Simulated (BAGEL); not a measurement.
**One shape, several levels: CH3F2Ga (SMILES F[CH](F)[GaH2])**

We compute a comparison of 3 runs (HF/STO-3G, HF/3-21G, HF/6-31G*) of CH3F2Ga. 

The results are computed with BAGEL 1.2.2.

23 further runs of the same task are left out: 3 that didn't finish, 20 set aside as unsound or not needed.

### Step 1. The structure to begin with

CH3F2Ga has 7 atoms, charge 0, and is taken as a singlet. SMILES: `F[CH](F)[GaH2]`. The F1–Ga4 distance was set to 2.817 Å, away from the relaxed value. At this shape a bond of the SMILES string is far longer than usual.

Bond lengths: C2–F3 1.398 Å, C2–Ga4 2.032 Å, C2–H5 1.094 Å, Ga4–H6 1.560 Å, Ga4–H7 1.558 Å. Angles: F3–C2–Ga4 90.6°, F3–C2–H5 107.1°, Ga4–C2–H5 155.9°, C2–Ga4–H6 117.4°, C2–Ga4–H7 114.7°, H6–Ga4–H7 126.6°. A long bond or contact: F1–C2 2.130 Å.

### Step 2. A single-point energy at HF/STO-3G (density fitting with qzvpp-jkfit) (run 1)

Contents of job.json:

```json
{ "bagel": [

{
  "title": "molecule",
  "basis": "sto-3g",
  "df_basis": "qzvpp-jkfit",
  "angstrom": true,
  "geometry": [
    { "atom": "F", "xyz": [   -0.960769,   -1.215078,    1.439689 ] },
    { "atom": "C", "xyz": [    0.723530,   -0.215170,    0.604170 ] },
    { "atom": "F", "xyz": [    1.097520,   -1.072220,   -0.435170 ] },
    { "atom": "Ga", "xyz": [   -0.632520,    0.692860,   -0.606210 ] },
    { "atom": "H", "xyz": [    1.513520,   -0.262370,    1.360120 ] },
    { "atom": "H", "xyz": [   -1.963620,    1.179770,    0.046070 ] },
    { "atom": "H", "xyz": [   -0.339130,    0.558900,   -2.130150 ] }
  ]
},
{ "title": "hf" },
{ "title": "print", "file": "orbitals.molden", "orbitals": true }

]}
```

Started as:

```console
$ BAGEL_NUM_THREADS=1 BAGEL job.json > job.out
```

Log:

```text
* using 1 threads per process

  ===============================================================
  ===============================================================

  *** Geometry ***

  { "atom" : "F", "xyz" : [     -1.815590,     -2.296165,      2.720618 ] },
  { "atom" : "C", "xyz" : [      1.367274,     -0.406612,      1.141716 ] },
  { "atom" : "F", "xyz" : [      2.074012,     -2.026202,     -0.822352 ] },
  { "atom" : "Ga", "xyz" : [     -1.195290,      1.309316,     -1.145571 ] },
  { "atom" : "H", "xyz" : [      2.860138,     -0.495807,      2.570254 ] },
  { "atom" : "H", "xyz" : [     -3.710704,      2.229442,      0.087060 ] },
  { "atom" : "H", "xyz" : [     -0.640863,      1.056168,     -4.025400 ] },

  Number of auxiliary basis functions:      549

  Since a DF basis is specified, we compute 2- and 3-index integrals:
    o Being stored without compression. Storage requirement is 0.006 GB

  Number of basis functions:       36
  Number of electrons      :       58

    * METHOD: MOLECULE                             0.17

  *** RHF ***

  === Nuclear Repulsion ===
   251.4475495284

      * DIIS with orbital gradients will be used.

  === RHF iteration (sto-3g) ===
      0      -2135.56174217          0.01972463           0.02
      1      -2135.44152508          0.03581025           0.02
      2      -2135.83531533          0.00408539           0.02
      3      -2135.84438802          0.00171530           0.02
      4      -2135.84709577          0.00054823           0.02
      5      -2135.84750926          0.00024338           0.02
      6      -2135.84760482          0.00017511           0.02
      7      -2135.84768897          0.00013066           0.02
      8      -2135.84776383          0.00008298           0.02
      9      -2135.84780229          0.00003859           0.02
     10      -2135.84780760          0.00002352           0.02
     11      -2135.84780902          0.00001806           0.02
     12      -2135.84780987          0.00001456           0.02
     13      -2135.84781049          0.00001093           0.02
     14      -2135.84781111          0.00000669           0.02
     15      -2135.84781127          0.00000508           0.02
     16      -2135.84781139          0.00000324           0.02
     17      -2135.84781143          0.00000203           0.02
     18      -2135.84781145          0.00000121           0.02
     19      -2135.84781145          0.00000087           0.02
     20      -2135.84781146          0.00000063           0.02
     21      -2135.84781146          0.00000044           0.02
     22      -2135.84781146          0.00000032           0.02
     23      -2135.84781146          0.00000024           0.02
     24      -2135.84781146          0.00000019           0.02
     25      -2135.84781146          0.00000013           0.02
     26      -2135.84781146          0.00000008           0.02
     27      -2135.84781146          0.00000005           0.02
     28      -2135.84781146          0.00000003           0.02
     29      -2135.84781146          0.00000002           0.02
     30      -2135.84781146          0.00000002           0.02
     31      -2135.84781146          0.00000001           0.02
     32      -2135.84781146          0.00000001           0.02
    * SCF iteration converged.

    * Permanent dipole moment:
           (   -0.520555,    -0.606930,     0.272197) a.u.

    * METHOD: HF                                   0.73

    * METHOD: PRINT                                0.00

  ===============================================================
```

It took 1.1 s on 1 thread of AMD EPYC 9R45 (Zen 5), shared host.

### Step 3. The energy at HF/3-21G (density fitting with qzvpp-jkfit) (run 2)

Contents of calc.json:

```json
{ "bagel": [

{
  "title": "molecule",
  "basis": "3-21g",
  "df_basis": "qzvpp-jkfit",
  "angstrom": "true",
  "geometry": [
    { "atom": "F", "xyz": [   -0.960769,   -1.215078,    1.439689 ] },
    { "atom": "C", "xyz": [    0.723530,   -0.215170,    0.604170 ] },
    { "atom": "F", "xyz": [    1.097520,   -1.072220,   -0.435170 ] },
    { "atom": "Ga", "xyz": [   -0.632520,    0.692860,   -0.606210 ] },
    { "atom": "H", "xyz": [    1.513520,   -0.262370,    1.360120 ] },
    { "atom": "H", "xyz": [   -1.963620,    1.179770,    0.046070 ] },
    { "atom": "H", "xyz": [   -0.339130,    0.558900,   -2.130150 ] }
  ]
},
{ "title": "hf" },
{ "title": "print", "file": "orbitals.molden", "orbitals": "true" }

]}
```

Started as:

```console
$ BAGEL_NUM_THREADS=1 BAGEL calc.json > calc.out
```

Log:

```text
* using 1 threads per process

  ===============================================================
  ===============================================================

  *** Geometry ***

  { "atom" : "F", "xyz" : [     -1.815590,     -2.296165,      2.720618 ] },
  { "atom" : "C", "xyz" : [      1.367274,     -0.406612,      1.141716 ] },
  { "atom" : "F", "xyz" : [      2.074012,     -2.026202,     -0.822352 ] },
  { "atom" : "Ga", "xyz" : [     -1.195290,      1.309316,     -1.145571 ] },
  { "atom" : "H", "xyz" : [      2.860138,     -0.495807,      2.570254 ] },
  { "atom" : "H", "xyz" : [     -3.710704,      2.229442,      0.087060 ] },
  { "atom" : "H", "xyz" : [     -0.640863,      1.056168,     -4.025400 ] },

  Number of auxiliary basis functions:      549

  Since a DF basis is specified, we compute 2- and 3-index integrals:
    o Being stored without compression. Storage requirement is 0.013 GB

  Number of basis functions:       55
  Number of electrons      :       58

    * METHOD: MOLECULE                             0.18

  *** RHF ***

  === Nuclear Repulsion ===
   251.4475495284

      * DIIS with orbital gradients will be used.

  === RHF iteration (3-21g) ===
      0      -2150.62590349          0.02822190           0.04
      1      -2150.67879037          0.02947157           0.04
      2      -2150.86799941          0.00298922           0.04
      3      -2150.87174333          0.00166844           0.04
      4      -2150.87281383          0.00051138           0.04
      5      -2150.87307162          0.00019995           0.04
      6      -2150.87311131          0.00007829           0.04
      7      -2150.87311777          0.00002213           0.04
      8      -2150.87311817          0.00001161           0.04
      9      -2150.87311824          0.00000653           0.04
     10      -2150.87311829          0.00000230           0.04
     11      -2150.87311829          0.00000124           0.04
     12      -2150.87311829          0.00000063           0.04
     13      -2150.87311829          0.00000028           0.04
     14      -2150.87311829          0.00000011           0.04
     15      -2150.87311829          0.00000004           0.04
     16      -2150.87311829          0.00000003           0.04
     17      -2150.87311829          0.00000001           0.04
     18      -2150.87311829          0.00000000           0.04
    * SCF iteration converged.

    * Permanent dipole moment:
           (   -1.146485,    -1.538712,     0.535073) a.u.

    * METHOD: HF                                   0.84

    * METHOD: PRINT                                0.00

  ===============================================================
```

Wall time 1.2 s (1 thread of AMD EPYC 9R45 (Zen 5), shared host); peak memory 0.1 GiB.

### Step 4. The energy at HF/6-31G(d) (density fitting with qzvpp-jkfit, spherical functions) (run 3)

Contents of hf.json:

```json
{ "bagel": [

{
  "title": "molecule",
  "basis": "6-31gs.json",
  "df_basis": "qzvpp-jkfit",
  "angstrom": true,
  "geometry": [
    { "atom": "F", "xyz": [   -0.960769,   -1.215078,    1.439689 ] },
    { "atom": "C", "xyz": [    0.723530,   -0.215170,    0.604170 ] },
    { "atom": "F", "xyz": [    1.097520,   -1.072220,   -0.435170 ] },
    { "atom": "Ga", "xyz": [   -0.632520,    0.692860,   -0.606210 ] },
    { "atom": "H", "xyz": [    1.513520,   -0.262370,    1.360120 ] },
    { "atom": "H", "xyz": [   -1.963620,    1.179770,    0.046070 ] },
    { "atom": "H", "xyz": [   -0.339130,    0.558900,   -2.130150 ] }
  ]
},
{
  "title": "hf",
  "charge": 0
},
{
  "title": "print",
  "file": "orbitals.molden",
  "orbitals": true
}

]}
```

The basis set 6-31G* is read from a file made from the Basis Set Exchange's data (not shown).

Started as:

```console
$ BAGEL_NUM_THREADS=1 BAGEL hf.json > hf.out
```

Log:

```text
* using 1 threads per process

  ===============================================================
  ===============================================================

  *** Geometry ***

  { "atom" : "F", "xyz" : [     -1.815590,     -2.296165,      2.720618 ] },
  { "atom" : "C", "xyz" : [      1.367274,     -0.406612,      1.141716 ] },
  { "atom" : "F", "xyz" : [      2.074012,     -2.026202,     -0.822352 ] },
  { "atom" : "Ga", "xyz" : [     -1.195290,      1.309316,     -1.145571 ] },
  { "atom" : "H", "xyz" : [      2.860138,     -0.495807,      2.570254 ] },
  { "atom" : "H", "xyz" : [     -3.710704,      2.229442,      0.087060 ] },
  { "atom" : "H", "xyz" : [     -0.640863,      1.056168,     -4.025400 ] },

  Number of auxiliary basis functions:      549

  Since a DF basis is specified, we compute 2- and 3-index integrals:
    o Being stored without compression. Storage requirement is 0.028 GB

  Number of basis functions:       80
  Number of electrons      :       58

    * METHOD: MOLECULE                             0.26

  *** RHF ***

  === Nuclear Repulsion ===
   251.4475495284

      * DIIS with orbital gradients will be used.

  === RHF iteration (6-31gs.json) ===
      0      -2160.94568524          0.02346581           0.06
      1      -2160.98654446          0.02496477           0.06
      2      -2161.26822499          0.00265828           0.06
      3      -2161.27276399          0.00142790           0.06
      4      -2161.27414780          0.00037689           0.06
      5      -2161.27437365          0.00017189           0.06
      6      -2161.27442538          0.00008208           0.06
      7      -2161.27444092          0.00002005           0.06
      8      -2161.27444171          0.00000860           0.05
      9      -2161.27444182          0.00000509           0.06
     10      -2161.27444185          0.00000155           0.06
     11      -2161.27444186          0.00000057           0.06
     12      -2161.27444186          0.00000025           0.06
     13      -2161.27444186          0.00000013           0.06
     14      -2161.27444186          0.00000005           0.06
     15      -2161.27444186          0.00000002           0.06
     16      -2161.27444186          0.00000001           0.06
     17      -2161.27444186          0.00000001           0.05
    * SCF iteration converged.

    * Permanent dipole moment:
           (   -1.384028,    -1.549874,     0.728279) a.u.

    * METHOD: HF                                   1.19

    * METHOD: PRINT                                0.01

  ===============================================================
```

Wall time 1.7 s (1 thread of AMD EPYC 9R45 (Zen 5), shared host); peak memory 0.14 GiB.

### Step 5. All runs side by side

```csv
run,level,energy (Eh),dipole moment (D),HOMO energy (eV),LUMO energy (eV),wall time
1,HF/STO-3G (density fitting with qzvpp-jkfit),-2135.847811,2.15,-6.73,4.13,1.1 s
2,HF/3-21G (density fitting with qzvpp-jkfit),-2150.873118,5.06,-11.19,0.49,1.2 s
3,"HF/6-31G* (density fitting with qzvpp-jkfit, spherical functions)",-2161.274442,5.60,-11.82,0.34,1.7 s
```

### Step 6. Results

| quantity | value |
| --- | --- |
| run 3: total energy | -2161.27444 Eh |
| run 3: dipole moment | 5.60 D |
| run 3: HOMO energy | -11.82 eV |
| run 3: LUMO energy | 0.34 eV |
| run 3: HOMO–LUMO gap | 12.16 eV |

**Reading.** The dipole moment (its size) runs from 2.15 D (HF/STO-3G) to 5.60 D (HF/6-31G*). The HOMO–LUMO gap runs from 10.86 eV (HF/STO-3G) to 12.16 eV (HF/6-31G*). In run 1 the basis is minimal, so the values are rough. All runs together took 4 s, the longest 1.7 s.
